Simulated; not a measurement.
# Mo: one candidate structure, part 2 of 4

Aim: relax Mo from this start, samarium (9R) type (R-3m, No. 166), and see where it ends.

DFT r2SCAN, scalar-relativistic, plane waves, PAW. The steps go on from the part before.

## 3. Coarse relaxation

input.yaml reads:

```yaml
crystal:
  lattice:
    - [1.4901097248, 0.8603152507, 7.2016067993]
    - [-1.4901097248, 0.8603152507, 7.2016067993]
    - [0.0, -1.7206305015, 7.2016067993]
  atoms:
    - { symbol: Mo, position: [0.0, 0.0, 0.0] }
    - { symbol: Mo, position: [0.22222, 0.22222, 0.22222] }
    - { symbol: Mo, position: [0.77778, 0.77778, 0.77778] }
basis:
  ecutwfc: 500
kpoints:
  mp_grid: { grid: [6, 6, 6] }
hamiltonian:
  xc: r2scan
scf:
  occupations: { method: gaussian, width: 0.1 }
  lower_state_search: "off"
output:
  forces: true
  stress: true
  eigenvalues: true
relax:
  adjacent_minimum: "off"
  f_tol: 0.04
  max_steps: 70
  cell: { stress_tol: 0.4 }
```

The program printed:

```text
Warning: RAYON_NUM_THREADS=4 ignored (pool sized by the plan → 4); use --threads N
basis.fft_grid_basis auto: the FFT boxes are laid along the combinations [[1, 0, -1], [0, 1, -1], [0, 0, 1]] of the cell's own vectors, 2.980, 2.980 and 7.404 Å long. The dense box has 24×24×54 points. Along the cell's own vectors, as sized, it would have 54×54×54, 5.06 times as many. Of the 12 symmetry operations that the crystal satisfies within crystal.symmetry.tolerance (time reversal apart; of a slab, those that keep its plane) the dense box along the cell's own vectors carries 12, and the one as laid loses 8 of those. basis.fft_grid_basis: typed keeps the cell's own vectors: state it where this run's energies or levels are differenced outside the engine with another run's, or held beside a run that keeps those vectors.
Engine: dft, aarch64-unknown-linux-gnu
Pseudopotentials: kind: paw
Pseudopotential: Mo, paw, valence charge 14, recommended cutoff 500 eV (meta_gga), Mo.paw
Functional definition: r2SCAN
  parameter k0 = 0.174
  parameter k1 = 0.065
  parameter a1 = 4.9479
  exchange = r2scan_x(k0 = k0, k1 = k1, a1 = a1)
  correlation = r2scan_c
Crystal: 3 atoms, lattice volume = 55.393 Å³
Basis set: ecut = 500 eV, 1437 PW (Γ), FFT grids on a1−a3, a2−a3, a3, exchange–correlation on 96×96×216 points (64 copies of the dense FFT grid, shifted against one another)
Bands: 26, of which v1, the nominal top of the filled ones, is band 21 counted from 1 (20 counted from 0)
Symmetry: 12 space group operations
Space group: R-3m (ITA 166), of the structure as read, at distance tolerance 3.8e-5 Å
k-points: 32 of 216
Non-local potential: Mo, projectors of the file, l = 0: 3, l = 1: 2, l = 2: 2, l = 3: 1
PAW form: soft (Blöchl's): semilocal exchange-correlation on the pseudo side does not see the compensation charge
PAW frozen core: Mo, regenerated for the run's functional (the file was generated under x = pbe(κ = 0.804, μ = 0.2195149727645171), c = pbe(β = 0.06672455060314922))
PAW one-centre angular grid: Mo, 590 points (default); XC on 160 Gauss nodes
Initial density: superposition of atomic densities (neutral atoms: chi_scale 0, normalization atom), corrected by the library's trained network
Initial wavefunctions: pseudopotential atomic-orbital guess
Functional: x = r2scan, c = r2scan; τ floored in thin density (d = 2e-4 eV/Å³)
SCF iter   1: F=-14900.352902 eV  HF=-14900.342139 eV  |F-HF|=1.08e-2  |Δ(HF+E_count)|=         —  Δρ=8.23e-3  dr2=1.69e-2  dr2_τ=4.34e-2  ethr=1.77e-3  ⟨swp⟩=5.0  Hψ=3163  notcnv=0
preconditioner: auto → Kerker (q_TF=auto, 2.605 Å⁻¹)  [metal: Δε(μ)=0.036 eV  Ē_g=3.641 eV  σ=0.100 eV  W_gap=0.20  n_scr=16 (ndim 8)  ℏωp=21.2 eV  f_vac=0.000  D(μ)=6.14/eV (n_scr^D=76)]
SCF iter   2: F=-14900.358107 eV  HF=-14900.359127 eV  |F-HF|=1.02e-3  |Δ(HF+E_count)|=   1.70e-2  Δρ=4.61e-3  dr2=5.09e-3  dr2_τ=2.33e-4  ethr=4.04e-5  ⟨swp⟩=3.0  Hψ=1971  notcnv=0
SCF iter   3: F=-14900.358428 eV  HF=-14900.359323 eV  |F-HF|=8.95e-4  |Δ(HF+E_count)|=   1.96e-4  Δρ=9.60e-4  dr2=1.16e-3  dr2_τ=7.89e-5  ethr=1.21e-5  ⟨swp⟩=2.2  Hψ=1466  notcnv=0
SCF iter   4: F=-14900.358691 eV  HF=-14900.359345 eV  |F-HF|=6.54e-4  |Δ(HF+E_count)|=   2.21e-5  Δρ=6.18e-4  dr2=7.57e-4  dr2_τ=3.91e-5  ethr=2.77e-6  ⟨swp⟩=1.9  Hψ=1081  notcnv=0
SCF iter   5: F=-14900.359286 eV  HF=-14900.359327 eV  |F-HF|=4.13e-5  |Δ(HF+E_count)|=   1.84e-5  Δρ=2.41e-4  dr2=6.06e-5  dr2_τ=1.63e-6  ethr=1.80e-6  ⟨swp⟩=1.0  Hψ=954  notcnv=0
SCF iter   6: F=-14900.359327 eV  HF=-14900.359329 eV  |F-HF|=1.69e-6  |Δ(HF+E_count)|=   1.68e-6  Δρ=8.24e-5  dr2=4.39e-6  dr2_τ=1.82e-7  ethr=1.44e-7  ⟨swp⟩=1.1  Hψ=832  notcnv=0
SCF iter   7: F=-14900.359330 eV  HF=-14900.359330 eV  |F-HF|=2.82e-8  |Δ(HF+E_count)|=   7.57e-7  Δρ=1.44e-5  dr2=1.26e-7  dr2_τ=6.28e-9  ethr=1.05e-8  ⟨swp⟩=2.3  Hψ=1094  notcnv=0
SCF iter   8: F=-14900.359330 eV  HF=-14900.359330 eV  |F-HF|=6.78e-10  |Δ(HF+E_count)|=   2.60e-8  Δρ=3.00e-6  dr2=4.85e-9  dr2_τ=3.97e-10  ethr=2.38e-10  ⟨swp⟩=4.6  Hψ=2705  notcnv=0
SCF 1 converged in 8 iterations: F = -14900.359330 eV  dr2 = 4.85e-9
relax step   1: F+E_penalty+E_count = -14900.35932957 eV  Δ(F+E_penalty+E_count) = +0.000e0 eV  max|allowed force component| = 1.668e-1 eV/Å  Δτ_max = 0.0000 Å  P = -27.716 GPa  Ω = 55.393 Å³  (8 SCF iters, dr2 threshold 1.00e-7 eV, accepted)
Crystal: 3 atoms, lattice volume = 47.887 Å³
Basis set: ecut = 500 eV, 1201 PW (Γ), FFT grids on a1−a3, a2−a3, a3, exchange–correlation on 96×96×216 points (64 copies of the dense FFT grid, shifted against one another)
Initial density: handed on by an earlier stage of this run
Initial wavefunctions: those handed on with the density
iter 1 solved again at ethr=1.01e-4 eV; its pass at ethr=3.10e-3 eV (dr2=4.22e-2 eV) is discarded
SCF iter   1: F=-14901.077484 eV  HF=-14900.232388 eV  |F-HF|=8.45e-1  |Δ(HF+E_count)|=         —  Δρ=6.47e-3  dr2=4.23e-2  dr2_τ=1.05e0  ethr=1.01e-4  ⟨swp⟩=1.0  Hψ=5485  notcnv=0
preconditioner: auto → Kerker (q_TF=auto, 2.669 Å⁻¹)  [metal: Δε(μ)=0.001 eV  Ē_g=4.324 eV  σ=0.100 eV  W_gap=0.01  n_scr=16 (ndim 8)  ℏωp=22.8 eV  f_vac=0.000  D(μ)=6.55/eV (n_scr^D=100)]
SCF iter   2: F=-14901.137075 eV  HF=-14901.137748 eV  |F-HF|=6.74e-4  |Δ(HF+E_count)|=   9.05e-1  Δρ=4.70e-3  dr2=1.01e-2  dr2_τ=2.39e-3  ethr=1.01e-4  ⟨swp⟩=2.2  Hψ=1801  notcnv=0
SCF iter   3: F=-14901.140637 eV  HF=-14901.141392 eV  |F-HF|=7.55e-4  |Δ(HF+E_count)|=   3.64e-3  Δρ=3.04e-3  dr2=4.58e-3  dr2_τ=4.75e-4  ethr=2.39e-5  ⟨swp⟩=1.8  Hψ=1049  notcnv=0
SCF iter   4: F=-14901.143246 eV  HF=-14901.143135 eV  |F-HF|=1.11e-4  |Δ(HF+E_count)|=   1.74e-3  Δρ=8.65e-4  dr2=2.41e-4  dr2_τ=1.85e-4  ethr=1.09e-5  ⟨swp⟩=2.6  Hψ=1487  notcnv=0
SCF iter   5: F=-14901.143316 eV  HF=-14901.143314 eV  |F-HF|=2.19e-6  |Δ(HF+E_count)|=   1.79e-4  Δρ=3.44e-4  dr2=4.27e-5  dr2_τ=1.05e-5  ethr=5.73e-7  ⟨swp⟩=2.1  Hψ=1401  notcnv=0
SCF iter   6: F=-14901.143339 eV  HF=-14901.143337 eV  |F-HF|=2.03e-6  |Δ(HF+E_count)|=   2.31e-5  Δρ=1.20e-4  dr2=3.61e-6  dr2_τ=5.99e-7  ethr=1.02e-7  ⟨swp⟩=2.1  Hψ=1093  notcnv=0
SCF iter   7: F=-14901.143340 eV  HF=-14901.143340 eV  |F-HF|=2.42e-8  |Δ(HF+E_count)|=   2.72e-6  Δρ=1.24e-5  dr2=6.95e-8  dr2_τ=2.56e-8  ethr=7.14e-10  ⟨swp⟩=4.0  Hψ=3890  notcnv=0
SCF 2 converged in 7 iterations: F = -14901.143340 eV  dr2 = 6.95e-8
relax step   2: F+E_penalty+E_count = -14901.14333992 eV  Δ(F+E_penalty+E_count) = -7.840e-1 eV  max|allowed force component| = 9.898e-2 eV/Å  Δτ_max = 0.0112 Å  P = -2.086 GPa  Ω = 47.887 Å³  energy of the carried Pulay correction = +4.031e-3 eV  (7 SCF iters, dr2 threshold 3.00e-7 eV, accepted)
Crystal: 3 atoms, lattice volume = 47.358 Å³
Basis set: ecut = 500 eV, 1189 PW (Γ), FFT grids on a1−a3, a2−a3, a3, exchange–correlation on 96×96×216 points (64 copies of the dense FFT grid, shifted against one another)
iter 1 solved again at ethr=3.22e-5 eV; its pass at ethr=3.10e-3 eV (dr2=1.35e-2 eV) is discarded
SCF iter   1: F=-14901.134444 eV  HF=-14901.135188 eV  |F-HF|=7.44e-4  |Δ(HF+E_count)|=         —  Δρ=2.27e-3  dr2=1.36e-2  dr2_τ=1.31e-2  ethr=3.22e-5  ⟨swp⟩=2.4  Hψ=4664  notcnv=0
preconditioner: auto → Kerker (q_TF=auto, 2.674 Å⁻¹)  [metal: Δε(μ)=0.029 eV  Ē_g=4.357 eV  σ=0.100 eV  W_gap=0.16  n_scr=16 (ndim 8)  ℏωp=22.9 eV  f_vac=0.000  D(μ)=6.60/eV (n_scr^D=100)]
SCF iter   2: F=-14901.145045 eV  HF=-14901.147145 eV  |F-HF|=2.10e-3  |Δ(HF+E_count)|=   1.20e-2  Δρ=1.37e-3  dr2=2.42e-3  dr2_τ=6.05e-4  ethr=3.22e-5  ⟨swp⟩=2.4  Hψ=1362  notcnv=0
SCF iter   3: F=-14901.147047 eV  HF=-14901.147123 eV  |F-HF|=7.66e-5  |Δ(HF+E_count)|=   2.15e-5  Δρ=5.11e-4  dr2=1.65e-4  dr2_τ=7.89e-6  ethr=5.77e-6  ⟨swp⟩=1.6  Hψ=989  notcnv=0
SCF iter   4: F=-14901.147146 eV  HF=-14901.147151 eV  |F-HF|=4.90e-6  |Δ(HF+E_count)|=   2.78e-5  Δρ=1.37e-4  dr2=1.10e-5  dr2_τ=1.80e-6  ethr=3.93e-7  ⟨swp⟩=2.5  Hψ=1247  notcnv=0
SCF iter   5: F=-14901.147149 eV  HF=-14901.147150 eV  |F-HF|=1.42e-6  |Δ(HF+E_count)|=   5.00e-7  Δρ=6.86e-5  dr2=2.67e-6  dr2_τ=9.71e-8  ethr=2.61e-8  ⟨swp⟩=2.0  Hψ=1389  notcnv=0
SCF iter   6: F=-14901.147150 eV  HF=-14901.147150 eV  |F-HF|=9.38e-8  |Δ(HF+E_count)|=   3.97e-7  Δρ=1.39e-5  dr2=1.71e-7  dr2_τ=1.03e-8  ethr=7.14e-10  ⟨swp⟩=3.8  Hψ=3626  notcnv=0
SCF 3 converged in 6 iterations: F = -14901.147150 eV  dr2 = 1.71e-7
relax step   3: F+E_penalty+E_count = -14901.14714995 eV  Δ(F+E_penalty+E_count) = -3.810e-3 eV  max|allowed force component| = 2.720e-2 eV/Å  Δτ_max = 0.0058 Å  P = +0.603 GPa  Ω = 47.358 Å³  energy of the carried Pulay correction = +4.337e-3 eV  (6 SCF iters, dr2 threshold 3.00e-7 eV, accepted)
[... from here on, the SCF cycles and remarks between the steps are left out ...]
relax step   4: F+E_penalty+E_count = -14901.14751621 eV  Δ(F+E_penalty+E_count) = -3.663e-4 eV  max|allowed force component| = 8.084e-4 eV/Å  Δτ_max = 0.0014 Å  P = +0.107 GPa  Ω = 47.458 Å³  energy of the carried Pulay correction = +4.279e-3 eV  (5 SCF iters, dr2 threshold 3.00e-7 eV, accepted)
relax step   5: F+E_penalty+E_count = -14901.14829088 eV  Δ(F+E_penalty+E_count) = -7.747e-4 eV  max|allowed force component| = 7.186e-2 eV/Å  Δτ_max = 0.0021 Å  P = -0.401 GPa  Ω = 47.569 Å³  energy of the carried Pulay correction = +4.215e-3 eV  (6 SCF iters, dr2 threshold 3.00e-7 eV, accepted)
relax step   6: F+E_penalty+E_count = -14901.15098783 eV  Δ(F+E_penalty+E_count) = -2.697e-3 eV  max|allowed force component| = 1.389e-1 eV/Å  Δτ_max = 0.0005 Å  P = -0.644 GPa  Ω = 47.629 Å³  energy of the carried Pulay correction = +4.180e-3 eV  (6 SCF iters, dr2 threshold 3.00e-7 eV, accepted)
relax step   7: F+E_penalty+E_count = -14901.16559996 eV  Δ(F+E_penalty+E_count) = -1.461e-2 eV  max|allowed force component| = 1.277e-1 eV/Å  Δτ_max = 0.0099 Å  P = -0.299 GPa  Ω = 47.600 Å³  energy of the carried Pulay correction = +4.197e-3 eV  (7 SCF iters, dr2 threshold 3.00e-7 eV, accepted)
relax step   8: F+E_penalty+E_count = -14901.20863630 eV  Δ(F+E_penalty+E_count) = -4.304e-2 eV  max|allowed force component| = 3.465e-1 eV/Å  Δτ_max = 0.0300 Å  P = +1.833 GPa  Ω = 47.391 Å³  energy of the carried Pulay correction = +4.318e-3 eV  (8 SCF iters, dr2 threshold 3.00e-7 eV, accepted)
relax step   9: F+E_penalty+E_count = -14901.23261841 eV  Δ(F+E_penalty+E_count) = -2.398e-2 eV  max|allowed force component| = 2.134e-1 eV/Å  Δτ_max = 0.0076 Å  P = +1.673 GPa  Ω = 47.886 Å³  energy of the carried Pulay correction = +4.032e-3 eV  (10 SCF iters, dr2 threshold 3.00e-7 eV, accepted)
relax step  10: F+E_penalty+E_count = -14901.23002481 eV  Δ(F+E_penalty+E_count) = +2.594e-3 eV  max|allowed force component| = 4.447e-1 eV/Å  Δτ_max = 0.0333 Å  P = -1.456 GPa  Ω = 48.340 Å³  energy of the carried Pulay correction = +3.771e-3 eV  (7 SCF iters, dr2 threshold 3.00e-7 eV, rejected (line search))
relax step  11: F+E_penalty+E_count = -14901.24547586 eV  Δ(F+E_penalty+E_count) = -1.286e-2 eV  max|allowed force component| = 3.128e-2 eV/Å  Δτ_max = 0.0089 Å  P = +0.024 GPa  Ω = 48.133 Å³  energy of the carried Pulay correction = +3.890e-3 eV  (12 SCF iters, accepted)
Basis set: ecut = 500 eV, 1197 PW (Γ), FFT grids on a1−a3, a2−a3, a3, exchange–correlation on 80×80×240 points (64 copies of the dense FFT grid, shifted against one another)
Initial wavefunctions: pseudopotential atomic-orbital guess (no wavefunctions were taken with the density)
iter 1 solved again at ethr=4.56e-8 eV; its pass at ethr=3.10e-3 eV (dr2=1.92e-5 eV) is discarded
SCF iter   1: F=-14901.242707 eV  HF=-14901.242660 eV  |F-HF|=4.62e-5  |Δ(HF+E_count)|=         —  Δρ=4.63e-4  dr2=9.89e-6  dr2_τ=1.24e-4  ethr=4.56e-8  ⟨swp⟩=3.4  Hψ=5751  notcnv=0
preconditioner: auto → none  [metal: Δε(μ)=0.012 eV  Ē_g=4.358 eV  σ=0.100 eV  W_gap=0.07  n_scr=6 (ndim 8)  ℏωp=22.7 eV  f_vac=0.000  D(μ)=4.26/eV (n_scr^D=50)]
SCF iter   2: F=-14901.242707 eV  HF=-14901.242697 eV  |F-HF|=9.99e-6  |Δ(HF+E_count)|=   3.68e-5  Δρ=2.28e-4  dr2=2.52e-6  dr2_τ=4.16e-6  ethr=2.35e-8  ⟨swp⟩=2.0  Hψ=1641  notcnv=0
SCF iter   3: F=-14901.242650 eV  HF=-14901.242712 eV  |F-HF|=6.18e-5  |Δ(HF+E_count)|=   1.50e-5  Δρ=1.37e-4  dr2=6.39e-5  dr2_τ=1.32e-6  ethr=6.00e-9  ⟨swp⟩=2.1  Hψ=1389  notcnv=0  recentre
SCF iter   4: F=-14901.242707 eV  HF=-14901.242708 eV  |F-HF|=7.70e-7  |Δ(HF+E_count)|=   3.92e-6  Δρ=2.56e-5  dr2=8.87e-7  dr2_τ=5.73e-8  ethr=6.00e-9  ⟨swp⟩=2.0  Hψ=1144  notcnv=0
SCF iter   5: F=-14901.242708 eV  HF=-14901.242708 eV  |F-HF|=4.91e-9  |Δ(HF+E_count)|=   1.05e-8  Δρ=7.48e-6  dr2=5.87e-9  dr2_τ=3.72e-9  ethr=2.11e-9  ⟨swp⟩=1.2  Hψ=837  notcnv=0
SCF iter   6: F=-14901.242708 eV  HF=-14901.242708 eV  |F-HF|=1.32e-9  |Δ(HF+E_count)|=   6.01e-9  Δρ=1.69e-6  dr2=1.83e-9  dr2_τ=3.22e-10  ethr=4.57e-12  ⟨swp⟩=4.2  Hψ=2931  notcnv=0
SCF 12 converged in 6 iterations: F = -14901.242708 eV  dr2 = 1.83e-9
relax step  12: F+E_penalty+E_count = -14901.24270817 eV  Δ(F+E_penalty+E_count) = +2.768e-3 eV  max|allowed force component| = 3.132e-2 eV/Å  Δτ_max = 0.0000 Å  P = -0.006 GPa  Ω = 48.133 Å³  stress off target by 3.54e-1 GPa  SCF on the basis re-selected at this cell (its energy is not comparable with the rows above)  (6 SCF iters)
basis re-selected at this cell: Δ(F+E_penalty+E_count) = +2.768e-3 eV, ΔP = -0.030 GPa vs the last step (what re-selecting the basis moved, of the pressure what is left beyond the Pulay correction that the steps carried, after the strain that the cell walked since its last selection, with what the two solves' SCF thresholds leave and, on support functions, any second-order correction that the steps lacked; it is no measure of the basis error at this ecutwfc). The dense FFT grid was sized anew with the basis: this SCF ran on 20×20×60 points, the steps before it on 24×24×54, so part of this shift can come from that change (see relax.cell in the input reference). This SCF's stress stands 3.54e-1 GPa from its target on what of the cell is left free (relax.cell.stress_tol is 4.00e-1 GPa) and its largest allowed force component is 3.13e-2 eV/Å (relax.f_tol is 4.00e-2 eV/Å): within both
SCF converged after 6 iterations
Free energy (F): -14901.242708 eV
Harris-Foulkes:  -14901.242708 eV  (|F-HF|=1.32e-9)
Internal energy: -14901.221386 eV  (E = F + TS)
E sigma→0 (E₀):  -14901.232047 eV
Entropy (-TS):   -0.021322 eV (-7.107 meV/atom)
Fermi energy:    20.248106 eV
--- Per-component energies (eV) ---
  E_band       = -224.433483
  E_kinetic    = 1319.482437
  E_local      = -2422.880194  (includes V_loc(G=0)·N_el)
  E_nonlocal   = 428.059412
  E_hartree    = 800.714298
  E_xc         = -534.603021
  E_vxc        = -767.727962  (∫ρ·V_xc dr)
  E_paw        = -9651.848738  (= ΣΔE_a)
  E_vpaw       = -433.841164  (= ΣTr[D̂ρ^β])
  E_aug_tail   = 0.000008  (compensation charges beyond the density's cutoff)
  E_vtau       = 51.045111  (kinetic-family band-sum trace: ∫τ·v_τ [+ j·A + Jᵃ·Aᵃ] dr)
  E_ewald      = -4839.481977
  E_core_change = -0.663611  (= ΣΔE_core)
  E_smearing   = -0.021322  (= −TS)
  E_closure    = -0.000000  (closes the sum)
  Σ components = -14901.242708   (vs F -14901.242708, Δ=0.00e0)
--- Forces (eV/Å), atoms counted from 1 ---
  atom   1  Mo     0.00000000     0.00000000    -0.00000000
  atom   2  Mo     0.00000000    -0.00000000     0.03132190
  atom   3  Mo     0.00000000     0.00000000    -0.03132190
  max |Σ_I F_I| component: 3.29e-32 eV/Å
--- Stress (GPa, compression-positive) ---
        0.167727       0.000000      -0.000000
        0.000000       0.167727       0.000000
       -0.000000       0.000000      -0.353547
  P = ⅓ Tr σ = -0.0060 GPa (-0.060 kbar)
--- Band table (eV; the first three rows and the last of 32) ---
  k-point 0: bands = ["-42.7370", "-42.6240", "-42.6147", "-16.2660", "-16.2643", "-15.4565", "-15.2191", "-15.2191", "-15.2144", "-15.2144", "-15.1441", "-15.1441", "12.9036", "15.0408", "15.0415", "18.0707", "18.6749", "18.7040", "19.4337", "19.4337", "19.5347", "19.5347", "19.8508", "19.8508", "22.0585", "22.0585"]
  k-point 1: bands = ["-42.6678", "-42.5723", "-42.5561", "-16.2361", "-16.1575", "-15.5938", "-15.5479", "-15.5273", "-15.4587", "-15.3139", "-15.3021", "-15.2152", "13.9578", "15.9320", "16.1038", "17.5230", "17.8331", "18.3329", "18.7275", "19.1164", "19.5435", "20.3635", "20.5265", "20.7550", "20.9748", "21.4735"]
  k-point 2: bands = ["-42.5219", "-42.4626", "-42.4463", "-16.3976", "-16.3568", "-16.2692", "-15.9581", "-15.8230", "-15.5135", "-15.4890", "-15.4777", "-15.3603", "15.3719", "15.6919", "16.0526", "16.5235", "16.7143", "18.4908", "18.9890", "19.7238", "20.3636", "20.7221", "22.2198", "22.3005", "22.6041", "23.1921"]
  k-point 31: bands = ["-42.7011", "-42.6952", "-42.5794", "-16.5204", "-15.7440", "-15.7236", "-15.2407", "-15.2407", "-15.1718", "-15.1718", "-15.1651", "-15.1651", "13.8259", "13.8269", "15.0896", "17.8247", "17.8391", "19.4060", "19.4060", "19.6325", "19.6325", "19.7567", "19.7567", "20.4111", "22.4304", "22.4304"]
--- Relaxed structure (11 steps of the walk, 10 accepted, 1 SCFs on fresh bases) ---
  F+E_penalty+E_count = -14901.24270817 eV   max|allowed force component| = 3.132e-2 eV/Å   (the final SCF, on the basis selected at the relaxed cell)
  cell:  # Å, volume = 48.1327 Å³
    - [1.3664930018567036, 0.7889451024504874, 7.441061433417819]
    - [-1.3664930018567036, 0.7889451024504874, 7.441061433417819]
    - [2.0918327606010385e-33, -1.5778902049526367, 7.441061433412342]
  atoms:
    - { symbol: Mo, position: [1.0186706614901092e-31, 1.018266763090224e-31, -2.0379180034064747e-31] }
    - { symbol: Mo, position: [0.22206145687383705, 0.22206145687383705, 0.222061456873837] }
    - { symbol: Mo, position: [0.777938543126163, 0.777938543126163, 0.777938543126163] }
```

Wall time 20 s (4 threads of an Arm CPU, shared host); peak memory 0.51 GiB.

The steps of the relaxation:

```
step  energy from step 1 (eV/cell)  largest force component (eV/Å)  pressure (GPa)  volume (Å³)
   1                        0.0000                          0.1668          -27.72        55.39
   2                       -0.7840                          0.0990           -2.09        47.89
   3                       -0.7878                          0.0272            0.60        47.36
   4                       -0.7882                          0.0008            0.11        47.46
   5                       -0.7890                          0.0719           -0.40        47.57
   6                       -0.7917                          0.1389           -0.64        47.63
   7                       -0.8063                          0.1277           -0.30        47.60
   8                       -0.8493                          0.3465            1.83        47.39
   9                       -0.8733                          0.2134            1.67        47.89
  10                       -0.8707                          0.4447           -1.46        48.34
  11                       -0.8861                          0.0313            0.02        48.13
  12                       -0.8834                          0.0313           -0.01        48.13
```

Step 1 is the start. Step 12 repeats the geometry before it on a plane-wave basis chosen anew for that cell, so its energy need not be comparable with the rows above. The walk judges its steps with a correction for the finite basis (Pulay term) that this column leaves out, so accepted steps can climb here and lower ones be refused.

Lengths and angles in the start's conventional setting:

|  | before | after | change |
| --- | --- | --- | --- |
| a (Å) | 2.980 | 2.733 | -8.3 % |
| b (Å) | 2.980 | 2.733 | -8.3 % |
| c (Å) | 21.605 | 22.323 | +3.3 % |
| volume (Å³/atom) | 18.46 | 16.04 | -13.1 % |
| shortest distance (Å) | 2.953 | 2.733 | -7.5 % |
| space group (0.01 Å) | R-3m | R-3m | same |

Forces and stress were held to the start's 12 operations: a distortion of lower symmetry was not tested.

(Part 2 of 4 ends here.)
